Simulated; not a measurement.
# Mo3C2: one candidate structure, part 2 of 3

Aim: relax Mo3C2 from this start, tetradymite type (R-3m, No. 166), and see where it ends.

DFT PBE, scalar-relativistic, plane waves, PAW. The steps go on from the part before.

## (4) Full relaxation

File input.yaml:

```yaml
crystal:
  lattice:
    - [1.5268051206, 0.8815013474, 7.2562395054]
    - [-1.5268051206, 0.8815013474, 7.2562395054]
    - [0.0, -1.7630026947, 7.2562395054]
  atoms:
    - { symbol: Mo, position: [0.0, 0.0, 0.0] }
    - { symbol: Mo, position: [0.2204234577, 0.2204234577, 0.2204234577] }
    - { symbol: Mo, position: [0.7795765423, 0.7795765423, 0.7795765423] }
    - { symbol: C, position: [0.3935265421, 0.3935265421, 0.3935265421] }
    - { symbol: C, position: [0.6064734579, 0.6064734579, 0.6064734579] }
basis:
  ecutwfc: 420
kpoints:
  mp_grid: { grid: [12, 12, 12] }
hamiltonian:
  xc: pbe
scf:
  occupations: { method: gaussian, width: 0.1 }
output:
  forces: true
  stress: true
  eigenvalues: true
relax:
  adjacent_minimum: "off"
  f_tol: 0.01
  max_steps: 80
  cell: { stress_tol: 0.05 }
```

The run is started by

```
dft run input.yaml --threads 1 --pin off --max-ram 2560MiB --backend cpu --events-out ev --progress --plain --runs-dir out
```

Standard output:

```text
Warning: RAYON_NUM_THREADS=1 ignored (pool sized by the plan → 1); use --threads N
basis.fft_grid_basis auto: the FFT boxes are laid along the combinations [[1, 0, -1], [0, 1, -1], [0, 0, 1]] of the cell's own vectors, 3.054, 3.054 and 7.467 Å long. The dense box has 24×24×50 points. Along the cell's own vectors, as sized, it would have 50×50×50, 4.34 times as many. Of the 12 symmetry operations that the crystal satisfies within crystal.symmetry.tolerance (time reversal apart; of a slab, those that keep its plane) the dense box along the cell's own vectors carries 12, and the one as laid loses 8 of those. basis.fft_grid_basis: typed keeps the cell's own vectors: state it where this run's energies or levels are differenced outside the engine with another run's, or held beside a run that keeps those vectors.
Engine: dft, aarch64-unknown-linux-gnu
Pseudopotentials: kind: paw
Pseudopotential: Mo, paw, valence charge 14, recommended cutoff 420 eV (normal), Mo.paw
Pseudopotential: C, paw, valence charge 4, recommended cutoff 420 eV (normal), C.paw
Functional definition: PBE
  parameter kappa = 0.804
  parameter beta = 0.06672455060314922
  exchange = pbe_x(kappa = kappa, mu = beta*pi^2/3)
  correlation = pbe_c(beta = beta)
Crystal: 5 atoms, lattice volume = 58.596 Å³
Basis set: ecut = 420 eV, 1147 PW (Γ), FFT grids on a1−a3, a2−a3, a3, exchange–correlation on 48×48×100 points (8 copies of the dense FFT grid, shifted against one another)
Bands: 30, of which v1, the nominal top of the filled ones, is band 25 counted from 1 (24 counted from 0)
Symmetry: 12 space group operations
Space group: R-3m (ITA 166), of the structure as read, at distance tolerance 3.9e-5 Å
k-points: 189 of 1728
Non-local potential: Mo, projectors of the file, l = 0: 3, l = 1: 2, l = 2: 2, l = 3: 1
Non-local potential: C, projectors of the file, l = 0: 2, l = 1: 2, l = 2: 1
PAW form: soft (Blöchl's): semilocal exchange-correlation on the pseudo side does not see the compensation charge
PAW one-centre angular grid: Mo, 590 points (default); XC on 64 Gauss nodes
PAW one-centre angular grid: C, 110 points (default); XC on 64 Gauss nodes
Initial density: superposition of atomic densities (neutral atoms: chi_scale 0, normalization atom), corrected by the library's trained network
Initial wavefunctions: pseudopotential atomic-orbital guess
Functional: x = pbe(κ = 0.804, μ = 0.2195149727645171), c = pbe(β = 0.06672455060314922)
SCF iter   1: F=—  HF=-15369.875706 eV  |F-HF|=—  |Δ(HF+E_count)|=         —  Δρ=2.05e-2  dr2=1.40e0  ethr=1.77e-3  ⟨swp⟩=5.0  Hψ=21532  notcnv=0
preconditioner: auto → Kerker (q_TF=auto, 2.657 Å⁻¹)  [metal: Δε(μ)=0.003 eV  Ē_g=6.383 eV  σ=0.100 eV  W_gap=0.02  n_scr=24 (ndim 8)  ℏωp=24.7 eV  f_vac=0.000  D(μ)=2.17/eV (n_scr^D=16)]
SCF iter   2: F=—  HF=-15369.812011 eV  |F-HF|=—  |Δ(HF+E_count)|=   6.37e-2  Δρ=9.69e-3  dr2=4.16e-1  ethr=1.77e-3  ⟨swp⟩=1.0  Hψ=7182  notcnv=0  defer=3
SCF iter   3: F=—  HF=-15369.785125 eV  |F-HF|=—  |Δ(HF+E_count)|=   2.69e-2  Δρ=1.86e-3  dr2=8.45e-3  ethr=8.32e-4  ⟨swp⟩=1.6  Hψ=5759  notcnv=0  defer=7
SCF iter   4: F=—  HF=-15369.783399 eV  |F-HF|=—  |Δ(HF+E_count)|=   1.73e-3  Δρ=5.28e-4  dr2=7.89e-4  ethr=1.69e-5  ⟨swp⟩=2.0  Hψ=7650  notcnv=0  defer=8
SCF iter   5: F=—  HF=-15369.783320 eV  |F-HF|=—  |Δ(HF+E_count)|=   7.92e-5  Δρ=1.64e-4  dr2=1.70e-5  ethr=1.58e-6  ⟨swp⟩=2.0  Hψ=6388  notcnv=0  defer=8
SCF iter   6: F=—  HF=-15369.783359 eV  |F-HF|=—  |Δ(HF+E_count)|=   3.87e-5  Δρ=4.13e-5  dr2=2.28e-6  ethr=3.40e-8  ⟨swp⟩=2.0  Hψ=8110  notcnv=0  defer=85
SCF iter   7: F=-15369.783358 eV  HF=-15369.783358 eV  |F-HF|=3.59e-8  |Δ(HF+E_count)|=   1.27e-7  Δρ=8.14e-6  dr2=5.68e-8  ethr=2.00e-10  ⟨swp⟩=5.7  Hψ=22357  notcnv=0
the search or the solves at the SCF's close seem to have found levels that the self-consistency loop had missed (the run counts 2). By its estimate they hold under 1e-12 electrons; where the run keeps them, the occupations were computed again with them
SCF 1 converged in 7 iterations: F = -15369.783358 eV  dr2 = 5.68e-8
relax step   1: F+E_penalty+E_count = -15369.78335843 eV  Δ(F+E_penalty+E_count) = +0.000e0 eV  max|allowed force component| = 2.921e-1 eV/Å  Δτ_max = 0.0000 Å  P = -0.296 GPa  Ω = 58.596 Å³  (7 SCF iters, dr2 threshold 1.00e-7 eV, accepted)
Crystal: 5 atoms, lattice volume = 59.389 Å³
Basis set: ecut = 420 eV, 1159 PW (Γ), FFT grids on a1−a3, a2−a3, a3, exchange–correlation on 48×48×100 points (8 copies of the dense FFT grid, shifted against one another)
Initial density: handed on by an earlier stage of this run
Initial wavefunctions: those handed on with the density
iter 1 solved again at ethr=2.39e-4 eV; its pass at ethr=3.10e-3 eV (dr2=1.19e-1 eV) is discarded
SCF iter   1: F=—  HF=-15369.773720 eV  |F-HF|=—  |Δ(HF+E_count)|=         —  Δρ=6.91e-3  dr2=1.19e-1  ethr=2.39e-4  ⟨swp⟩=1.0  Hψ=28950  notcnv=0
preconditioner: auto → Kerker (q_TF=auto, 2.651 Å⁻¹)  [metal: Δε(μ)=0.002 eV  Ē_g=6.395 eV  σ=0.100 eV  W_gap=0.01  n_scr=24 (ndim 8)  ℏωp=24.6 eV  f_vac=0.000  D(μ)=3.60/eV (n_scr^D=42)]
SCF iter   2: F=—  HF=-15369.769396 eV  |F-HF|=—  |Δ(HF+E_count)|=   4.32e-3  Δρ=3.68e-3  dr2=3.69e-2  ethr=2.37e-4  ⟨swp⟩=1.0  Hψ=5670  notcnv=0
SCF iter   3: F=—  HF=-15369.767203 eV  |F-HF|=—  |Δ(HF+E_count)|=   2.19e-3  Δρ=6.44e-4  dr2=1.55e-3  ethr=7.38e-5  ⟨swp⟩=1.0  Hψ=5672  notcnv=0
SCF iter   4: F=—  HF=-15369.767004 eV  |F-HF|=—  |Δ(HF+E_count)|=   2.00e-4  Δρ=2.03e-4  dr2=3.89e-5  ethr=3.09e-6  ⟨swp⟩=1.5  Hψ=6283  notcnv=0
SCF iter   5: F=—  HF=-15369.767000 eV  |F-HF|=—  |Δ(HF+E_count)|=   3.58e-6  Δρ=6.93e-5  dr2=4.15e-6  ethr=7.77e-8  ⟨swp⟩=2.0  Hψ=7976  notcnv=0
SCF iter   6: F=-15369.767000 eV  HF=-15369.767000 eV  |F-HF|=1.42e-8  |Δ(HF+E_count)|=   7.20e-7  Δρ=1.57e-5  dr2=1.13e-7  ethr=1.00e-9  ⟨swp⟩=6.2  Hψ=24399  notcnv=0
SCF 2 converged in 6 iterations: F = -15369.767000 eV  dr2 = 1.13e-7
relax step   2: F+E_penalty+E_count = -15369.76699953 eV  Δ(F+E_penalty+E_count) = +1.636e-2 eV  max|allowed force component| = 3.085e-1 eV/Å  Δτ_max = 0.0444 Å  P = -2.066 GPa  Ω = 59.389 Å³  energy of the carried Pulay correction = -1.054e-3 eV  (6 SCF iters, dr2 threshold 5.00e-7 eV, rejected (line search))
Crystal: 5 atoms, lattice volume = 58.566 Å³
iter 1 solved again at ethr=8.73e-5 eV; its pass at ethr=3.10e-3 eV (dr2=4.37e-2 eV) is discarded
SCF iter   1: F=—  HF=-15369.790437 eV  |F-HF|=—  |Δ(HF+E_count)|=         —  Δρ=4.56e-3  dr2=4.41e-2  ethr=8.73e-5  ⟨swp⟩=1.0  Hψ=28409  notcnv=0
preconditioner: auto → Kerker (q_TF=auto, 2.657 Å⁻¹)  [metal: Δε(μ)=0.006 eV  Ē_g=6.438 eV  σ=0.100 eV  W_gap=0.03  n_scr=24 (ndim 8)  ℏωp=24.7 eV  f_vac=0.000  D(μ)=2.79/eV (n_scr^D=30)]
SCF iter   2: F=—  HF=-15369.788361 eV  |F-HF|=—  |Δ(HF+E_count)|=   2.08e-3  Δρ=2.52e-3  dr2=1.45e-2  ethr=8.73e-5  ⟨swp⟩=1.0  Hψ=5670  notcnv=0
SCF iter   3: F=—  HF=-15369.787268 eV  |F-HF|=—  |Δ(HF+E_count)|=   1.09e-3  Δρ=4.29e-4  dr2=3.90e-4  ethr=2.90e-5  ⟨swp⟩=1.0  Hψ=5674  notcnv=0
SCF iter   4: F=—  HF=-15369.787205 eV  |F-HF|=—  |Δ(HF+E_count)|=   6.30e-5  Δρ=1.28e-4  dr2=3.22e-5  ethr=7.80e-7  ⟨swp⟩=2.4  Hψ=7697  notcnv=0
SCF iter   5: F=—  HF=-15369.787234 eV  |F-HF|=—  |Δ(HF+E_count)|=   2.89e-5  Δρ=4.43e-5  dr2=1.48e-6  ethr=6.44e-8  ⟨swp⟩=2.0  Hψ=7581  notcnv=0
SCF iter   6: F=—  HF=-15369.787233 eV  |F-HF|=—  |Δ(HF+E_count)|=   1.06e-6  Δρ=8.03e-6  dr2=2.95e-8  ethr=2.97e-9  ⟨swp⟩=2.0  Hψ=7818  notcnv=0
SCF iter   7: F=—  HF=-15369.787233 eV  |F-HF|=—  |Δ(HF+E_count)|=   1.35e-9  Δρ=1.75e-6  dr2=2.03e-9  ethr=5.89e-11  ⟨swp⟩=2.5  Hψ=9980  notcnv=0
SCF iter   8: F=—  HF=-15369.787233 eV  |F-HF|=—  |Δ(HF+E_count)|=  2.67e-10  Δρ=3.60e-7  dr2=6.73e-11  ethr=4.05e-12  ⟨swp⟩=2.2  Hψ=7732  notcnv=0
SCF iter   9: F=-15369.787233 eV  HF=-15369.787233 eV  |F-HF|=0.00e0  |Δ(HF+E_count)|=  7.28e-12  Δρ=7.99e-8  dr2=3.72e-12  ethr=1.00e-12  ⟨swp⟩=4.2  Hψ=18373  notcnv=0
SCF 3 converged in 9 iterations: F = -15369.787233 eV  dr2 = 3.72e-12
relax step   3: F+E_penalty+E_count = -15369.78723325 eV  Δ(F+E_penalty+E_count) = -3.875e-3 eV  max|allowed force component| = 7.734e-2 eV/Å  Δτ_max = 0.0169 Å  P = +0.786 GPa  Ω = 58.566 Å³  energy of the carried Pulay correction = +4.029e-5 eV  (9 SCF iters, accepted)
Crystal: 5 atoms, lattice volume = 58.733 Å³
iter 1 solved again at ethr=1.48e-6 eV; its pass at ethr=3.10e-3 eV (dr2=7.38e-4 eV) is discarded
SCF iter   1: F=—  HF=-15369.787740 eV  |F-HF|=—  |Δ(HF+E_count)|=         —  Δρ=8.72e-4  dr2=6.42e-4  ethr=1.48e-6  ⟨swp⟩=2.0  Hψ=28200  notcnv=0
preconditioner: auto → Kerker (q_TF=auto, 2.656 Å⁻¹)  [metal: Δε(μ)=0.003 eV  Ē_g=6.412 eV  σ=0.100 eV  W_gap=0.02  n_scr=24 (ndim 8)  ℏωp=24.7 eV  f_vac=0.000  D(μ)=2.93/eV (n_scr^D=30)]
SCF iter   2: F=—  HF=-15369.787628 eV  |F-HF|=—  |Δ(HF+E_count)|=   1.12e-4  Δρ=3.60e-4  dr2=1.10e-4  ethr=1.28e-6  ⟨swp⟩=2.0  Hψ=7402  notcnv=0
SCF iter   3: F=—  HF=-15369.787638 eV  |F-HF|=—  |Δ(HF+E_count)|=   1.07e-5  Δρ=7.08e-5  dr2=3.88e-6  ethr=2.21e-7  ⟨swp⟩=2.0  Hψ=7600  notcnv=0
iter 4 did not close the SCF: its close was put off for the readings that it lacked (scf_convergence_deferred on its scf_iter line)
SCF iter   4: F=-15369.787637 eV  HF=-15369.787637 eV  |F-HF|=1.40e-7  |Δ(HF+E_count)|=   9.51e-7  Δρ=1.45e-5  dr2=2.01e-7  ethr=7.77e-9  ⟨swp⟩=2.0  Hψ=7995  notcnv=0
iter 5 did not close the SCF: its close was put off for the readings that it lacked (scf_convergence_deferred on its scf_iter line)
SCF iter   5: F=-15369.787637 eV  HF=-15369.787637 eV  |F-HF|=1.29e-8  |Δ(HF+E_count)|=   4.16e-8  Δρ=3.23e-6  dr2=1.57e-8  ethr=4.02e-10  ⟨swp⟩=2.1  Hψ=7864  notcnv=0
SCF iter   6: F=-15369.787637 eV  HF=-15369.787637 eV  |F-HF|=2.87e-10  |Δ(HF+E_count)|=   1.80e-9  Δρ=6.52e-7  dr2=4.50e-10  ethr=3.15e-11  ⟨swp⟩=1.9  Hψ=15520  notcnv=0
SCF 4 converged in 6 iterations: F = -15369.787637 eV  dr2 = 4.50e-10
relax step   4: F+E_penalty+E_count = -15369.78763742 eV  Δ(F+E_penalty+E_count) = -4.042e-4 eV  max|allowed force component| = 3.742e-3 eV/Å  Δτ_max = 0.0017 Å  P = -0.213 GPa  Ω = 58.733 Å³  energy of the carried Pulay correction = -1.834e-4 eV  (6 SCF iters, dr2 threshold 5.00e-7 eV, accepted)
Crystal: 5 atoms, lattice volume = 58.685 Å³
iter 1 solved again at ethr=1.29e-7 eV; its pass at ethr=3.10e-3 eV (dr2=6.46e-5 eV) is discarded
SCF iter   1: F=—  HF=-15369.787711 eV  |F-HF|=—  |Δ(HF+E_count)|=         —  Δρ=1.96e-4  dr2=5.97e-5  ethr=1.29e-7  ⟨swp⟩=2.1  Hψ=28155  notcnv=0
preconditioner: auto → Kerker (q_TF=auto, 2.656 Å⁻¹)  [metal: Δε(μ)=0.003 eV  Ē_g=6.421 eV  σ=0.100 eV  W_gap=0.02  n_scr=24 (ndim 8)  ℏωp=24.7 eV  f_vac=0.000  D(μ)=2.91/eV (n_scr^D=30)]
SCF iter   2: F=—  HF=-15369.787742 eV  |F-HF|=—  |Δ(HF+E_count)|=   3.09e-5  Δρ=8.28e-5  dr2=1.54e-5  ethr=1.19e-7  ⟨swp⟩=1.1  Hψ=5685  notcnv=0
SCF iter   3: F=—  HF=-15369.787740 eV  |F-HF|=—  |Δ(HF+E_count)|=   1.47e-6  Δρ=3.21e-5  dr2=1.93e-6  ethr=3.07e-8  ⟨swp⟩=1.0  Hψ=5670  notcnv=0
iter 4 did not close the SCF: its close was put off for the readings that it lacked (scf_convergence_deferred on its scf_iter line)
SCF iter   4: F=-15369.787740 eV  HF=-15369.787740 eV  |F-HF|=1.14e-7  |Δ(HF+E_count)|=   2.44e-7  Δρ=1.05e-5  dr2=1.36e-7  ethr=3.86e-9  ⟨swp⟩=2.1  Hψ=7240  notcnv=0
iter 5 did not close the SCF: its close was put off for the readings that it lacked (scf_convergence_deferred on its scf_iter line)
SCF iter   5: F=-15369.787740 eV  HF=-15369.787740 eV  |F-HF|=6.56e-9  |Δ(HF+E_count)|=   2.97e-8  Δρ=3.43e-6  dr2=9.11e-9  ethr=2.71e-10  ⟨swp⟩=2.0  Hψ=8092  notcnv=0
SCF iter   6: F=-15369.787740 eV  HF=-15369.787740 eV  |F-HF|=5.62e-10  |Δ(HF+E_count)|=   1.62e-9  Δρ=8.37e-7  dr2=6.59e-10  ethr=1.82e-11  ⟨swp⟩=1.7  Hψ=15462  notcnv=0
SCF 5 converged in 6 iterations: F = -15369.787740 eV  dr2 = 6.59e-10
relax step   5: F+E_penalty+E_count = -15369.78773998 eV  Δ(F+E_penalty+E_count) = -1.026e-4 eV  max|allowed force component| = 1.595e-3 eV/Å  Δτ_max = 0.0007 Å  P = +0.002 GPa  Ω = 58.685 Å³  energy of the carried Pulay correction = -1.189e-4 eV  (6 SCF iters, dr2 threshold 1.55e-7 eV, accepted)
Basis set: ecut = 420 eV, 1147 PW (Γ), FFT grids on a1−a3, a2−a3, a3, exchange–correlation on 48×48×108 points (8 copies of the dense FFT grid, shifted against one another)
Initial wavefunctions: pseudopotential atomic-orbital guess (no wavefunctions were taken with the density)
iter 1 solved again at ethr=1.09e-7 eV; its pass at ethr=3.10e-3 eV (dr2=5.43e-5 eV) is discarded
SCF iter   1: F=—  HF=-15369.787872 eV  |F-HF|=—  |Δ(HF+E_count)|=         —  Δρ=1.21e-5  dr2=1.42e-8  ethr=1.09e-7  ⟨swp⟩=3.7  Hψ=36125  notcnv=0
eigensolver tolerance schedule: the retry pair's looser diagonalisation over-reported the residual by 3817.46 of it (diagonalisation noise at 0.15 of the residual, at the tolerance the schedule requests for it); recorded, not acted on — ethr = c·dr2/N_el stays at c = 1.0e-1
preconditioner: auto → Kerker (q_TF=auto, 2.656 Å⁻¹)  [metal: Δε(μ)=0.002 eV  Ē_g=6.420 eV  σ=0.100 eV  W_gap=0.01  n_scr=24 (ndim 8)  ℏωp=24.7 eV  f_vac=0.000  D(μ)=2.92/eV (n_scr^D=30)]
SCF iter   2: F=—  HF=-15369.787872 eV  |F-HF|=—  |Δ(HF+E_count)|=   9.20e-8  Δρ=6.22e-6  dr2=2.36e-9  ethr=2.85e-11  ⟨swp⟩=2.9  Hψ=11440  notcnv=0
SCF iter   3: F=—  HF=-15369.787872 eV  |F-HF|=—  |Δ(HF+E_count)|=   1.55e-8  Δρ=1.44e-6  dr2=1.49e-10  ethr=4.73e-12  ⟨swp⟩=2.1  Hψ=8006  notcnv=0
iter 4 did not close the SCF: its close was put off for the readings that it lacked (scf_convergence_deferred on its scf_iter line)
SCF iter   4: F=-15369.787872 eV  HF=-15369.787872 eV  |F-HF|=1.82e-12  |Δ(HF+E_count)|=  7.42e-10  Δρ=1.25e-7  dr2=5.89e-12  ethr=1.00e-12  ⟨swp⟩=1.9  Hψ=7337  notcnv=0
iter 5 did not close the SCF: its close was put off for the readings that it lacked (scf_convergence_deferred on its scf_iter line)
SCF iter   5: F=-15369.787872 eV  HF=-15369.787872 eV  |F-HF|=1.82e-12  |Δ(HF+E_count)|=  1.82e-12  Δρ=1.94e-8  dr2=5.61e-13  ethr=1.00e-12  ⟨swp⟩=1.0  Hψ=5670  notcnv=0
iter 6 did not close the SCF: its close was put off for the readings that it lacked (scf_convergence_deferred on its scf_iter line)
SCF iter   6: F=-15369.787872 eV  HF=-15369.787872 eV  |F-HF|=0.00e0  |Δ(HF+E_count)|=  1.82e-12  Δρ=5.51e-9  dr2=4.25e-14  ethr=1.00e-12  ⟨swp⟩=1.0  Hψ=5670  notcnv=0
iter 7 did not close the SCF: its close was put off for the readings that it lacked (scf_convergence_deferred on its scf_iter line)
SCF iter   7: F=-15369.787872 eV  HF=-15369.787872 eV  |F-HF|=1.82e-12  |Δ(HF+E_count)|=    0.00e0  Δρ=2.47e-9  dr2=3.89e-15  ethr=1.00e-12  ⟨swp⟩=1.0  Hψ=5670  notcnv=0
SCF iter   8: F=-15369.787872 eV  HF=-15369.787872 eV  |F-HF|=0.00e0  |Δ(HF+E_count)|=    0.00e0  Δρ=5.73e-10  dr2=2.00e-16  ethr=1.00e-12  ⟨swp⟩=1.5  Hψ=12257  notcnv=0
SCF 6 converged in 8 iterations: F = -15369.787872 eV  dr2 = 2.00e-16
relax step   6: F+E_penalty+E_count = -15369.78787178 eV  Δ(F+E_penalty+E_count) = -1.318e-4 eV  max|allowed force component| = 1.609e-3 eV/Å  Δτ_max = 0.0000 Å  P = +0.005 GPa  Ω = 58.685 Å³  stress off target by 5.12e-3 GPa  SCF on the basis re-selected at this cell (its energy is not comparable with the rows above)  (8 SCF iters)
basis re-selected at this cell: Δ(F+E_penalty+E_count) = -1.318e-4 eV, ΔP = +0.002 GPa vs the last step (what re-selecting the basis moved, of the pressure what is left beyond the Pulay correction that the steps carried, after the strain that the cell walked since its last selection, with what the two solves' SCF thresholds leave and, on support functions, any second-order correction that the steps lacked; it is no measure of the basis error at this ecutwfc). The dense FFT grid was sized anew with the basis: this SCF ran on 24×24×54 points, the steps before it on 24×24×50, so part of this shift can come from that change (see relax.cell in the input reference). This SCF's stress stands 5.12e-3 GPa from its target on what of the cell is left free (relax.cell.stress_tol is 5.00e-2 GPa) and its largest allowed force component is 1.61e-3 eV/Å (relax.f_tol is 1.00e-2 eV/Å): within both
SCF converged after 8 iterations
Free energy (F): -15369.787872 eV
Harris-Foulkes:  -15369.787872 eV  (|F-HF|=0.00e0)
Internal energy: -15369.773296 eV  (E = F + TS)
E sigma→0 (E₀):  -15369.780584 eV
Entropy (-TS):   -0.014575 eV (-2.915 meV/atom)
Fermi energy:    19.900433 eV
--- Per-component energies (eV) ---
  E_band       = -155.123796
  E_kinetic    = 1501.986217
  E_local      = -2625.939457  (includes V_loc(G=0)·N_el)
  E_nonlocal   = 479.728479
  E_hartree    = 870.107906
  E_xc         = -648.145023
  E_vxc        = -808.397092  (∫ρ·V_xc dr)
  E_paw        = -9800.565020  (= ΣΔE_a)
  E_vpaw       = -442.717887  (= ΣTr[D̂ρ^β])
  E_aug_tail   = 0.000131  (compensation charges beyond the density's cutoff)
  E_ewald      = -5146.946531
  E_smearing   = -0.014575  (= −TS)
  E_closure    = -0.000000  (closes the sum)
  Σ components = -15369.787872   (vs F -15369.787872, Δ=0.00e0)
--- Forces (eV/Å), atoms counted from 1 ---
  atom   1  Mo     0.00000000     0.00000000    -0.00000000
  atom   2  Mo     0.00000000     0.00000000     0.00160878
  atom   3  Mo     0.00000000    -0.00000000    -0.00160878
  atom   4  C      0.00000000     0.00000000     0.00050838
  atom   5  C      0.00000000    -0.00000000    -0.00050838
  max |Σ_I F_I| component: 1.81e-31 eV/Å
--- Stress (GPa, compression-positive) ---
        0.005123       0.000000      -0.000000
        0.000000       0.005123      -0.000000
       -0.000000      -0.000000       0.003329
  P = ⅓ Tr σ = 0.0045 GPa (0.045 kbar)
--- Band table (eV; the first three rows and the last of 189) ---
  k-point 0: bands = ["-42.3408", "-41.5598", "-41.4988", "-16.6352", "-16.1636", "-16.1636", "-15.8540", "-15.4201", "-15.4201", "-15.3740", "-15.3570", "-15.3570", "6.1158", "8.0005", "11.9149", "14.2748", "14.2748", "14.6339", "16.0417", "16.0417", "17.2025", "17.9139", "17.9139", "18.0247", "18.8894", "18.8894", "19.4924", "19.4924", "20.9361", "20.9361"]
  k-point 1: bands = ["-42.3364", "-41.5547", "-41.4955", "-16.6270", "-16.2083", "-16.1728", "-15.8361", "-15.4651", "-15.4305", "-15.3963", "-15.3673", "-15.3636", "6.2513", "7.9944", "12.1046", "14.0492", "14.3635", "14.8742", "15.5625", "15.9624", "17.0517", "17.6506", "18.0396", "18.2609", "18.4393", "18.7641", "19.8813", "19.9943", "20.7640", "20.9528"]
  k-point 2: bands = ["-42.3243", "-41.5406", "-41.4865", "-16.6046", "-16.3223", "-16.1979", "-15.7965", "-15.5664", "-15.4991", "-15.4584", "-15.3821", "-15.3714", "6.6256", "7.9576", "12.6097", "13.8638", "14.5756", "14.6553", "15.0881", "15.7414", "16.5471", "17.1936", "18.0444", "18.4200", "18.7257", "18.9631", "20.3558", "20.3605", "20.8655", "21.0211"]
  k-point 188: bands = ["-42.3407", "-41.5621", "-41.4966", "-16.6654", "-16.1637", "-16.1637", "-15.7385", "-15.4602", "-15.4185", "-15.4185", "-15.3584", "-15.3584", "6.2639", "7.7418", "12.0924", "14.3708", "14.3708", "14.6523", "15.8010", "15.8010", "17.1738", "17.6569", "17.6569", "17.8066", "19.5011", "19.5011", "19.9278", "19.9278", "20.6957", "20.6957"]
--- Relaxed structure (5 steps of the walk, 4 accepted, 1 SCFs on fresh bases) ---
  F+E_penalty+E_count = -15369.78787178 eV   max|allowed force component| = 1.609e-3 eV/Å   (the final SCF, on the basis selected at the relaxed cell)
  cell:  # Å, volume = 58.6851 Å³
    - [1.525988371881526, 0.8810297973027476, 7.275025935533234]
    - [-1.525988371881526, 0.8810297973027476, 7.275025935533234]
    - [-1.4485370838240035e-34, -1.7620595945553656, 7.275025935539306]
  atoms:
    - { symbol: Mo, position: [-5.105064985063728e-21, -5.105064985063738e-21, -5.105064986855713e-21] }
    - { symbol: Mo, position: [0.22109119545200084, 0.22109119545200084, 0.22109119545200082] }
    - { symbol: Mo, position: [0.7789088045479992, 0.7789088045479992, 0.778908804547999] }
    - { symbol: C, position: [0.3935427253830697, 0.3935427253830697, 0.3935427253830697] }
    - { symbol: C, position: [0.6064572746169301, 0.6064572746169301, 0.6064572746169302] }
```

It took 2.1 min on 1 thread of Arm Neoverse V1, shared host; peak memory 0.52 GiB.

Relaxation path:

| step | energy from step 1 (eV/cell) | largest force component (eV/Å) | pressure (GPa) | volume (Å³) |
| --- | --- | --- | --- | --- |
| 1 | 0.0000 | 0.2921 | -0.30 | 58.60 |
| 2 | 0.0164 | 0.3085 | -2.07 | 59.39 |
| 3 | -0.0039 | 0.0773 | 0.79 | 58.57 |
| 4 | -0.0043 | 0.0037 | -0.21 | 58.73 |
| 5 | -0.0044 | 0.0016 | 0.00 | 58.69 |
| 6 | -0.0045 | 0.0016 | 0.00 | 58.69 |

Step 1 is the start. Step 6 repeats the geometry before it on a plane-wave basis chosen anew for that cell, so its energy need not be comparable with the rows above. Step 2 was tried and not accepted.

Lengths and angles in the start's conventional setting:

|  | before | after | change |
| --- | --- | --- | --- |
| a (Å) | 3.054 | 3.052 | -0.1 % |
| b (Å) | 3.054 | 3.052 | -0.1 % |
| c (Å) | 21.769 | 21.825 | +0.3 % |
| volume (Å³/atom) | 11.72 | 11.74 | +0.2 % |
| shortest distance (Å) | 2.104 | 2.096 | -0.3 % |
| space group (0.01 Å) | R-3m | R-3m | same |

Forces and stress were held to the start's 12 operations: a distortion of lower symmetry was not tested.

(Continued in part 3 of 3.)
